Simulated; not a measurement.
# NbAg: the cost of one run

Computed with an electronic-structure code (DFT PBEsol, scalar-relativistic, plane waves, PAW, unless a step's input says otherwise).

### 1 The structure to begin with

Symmetry: R-3m, No. 166, trigonal system. The conventional cell has a = 2.824 Å, b = 2.824 Å, c = 13.903 Å, α = 90.00°, β = 90.00°, γ = 120.00°. Ag (site symmetry -3m) has 6 Ag at 2.82 Å and 6 Pd at 2.83 Å as nearest neighbours. Pd (site symmetry -3m) has 6 Pd at 2.82 Å and 6 Ag at 2.83 Å as nearest neighbours.

Structure file:

```
CELL_PARAMETERS angstrom
1.41194 0.81519 4.63436
-1.41194 0.81519 4.63436
0.00000 -1.63037 4.63436
ATOMIC_POSITIONS crystal
Ag 0.00000 0.00000 0.00000
Pd 0.50000 0.50000 0.50000
```

The structure comes from the Materials Project (structure only).

### 2 Substitution of an element, cell strained: Pd → Nb, first probe

Against the listed cell: Nb takes all sites of Pd, and lengths are scaled by 1.053 as a first guess of the size; strain xx, yy, zz, yz, xz, xy = -2.6, -2.6, -5.6, +0.0, +0.0, +0.0 %.

input.yaml reads:

```yaml
crystal:
  lattice:
    - [1.447273205, 0.8355835745, 4.6039448255]
    - [-1.447273205, 0.8355835745, 4.6039448255]
    - [0.0, -1.6711671491, 4.6039448255]
  atoms:
    - { symbol: Ag, position: [0.0, 0.0, 0.0] }
    - { symbol: Nb, position: [0.5, 0.5, 0.5] }
basis:
  ecutwfc: 420
kpoints:
  mp_grid: { grid: [9, 9, 9] }
hamiltonian:
  xc: pbesol
scf:
  occupations: { method: gaussian, width: 0.1 }
output:
  forces: true
  stress: true
  eigenvalues: true
```

Started as:

```console
$ dft run input.yaml --threads 1 --pin off --max-ram 1331MiB --backend cpu --events-out ev --progress --plain --runs-dir out
```

Q: Estimate wall time and peak memory on 1 thread of an Arm CPU, shared host.

About 2.6 s, with a peak of 0.33 GiB.
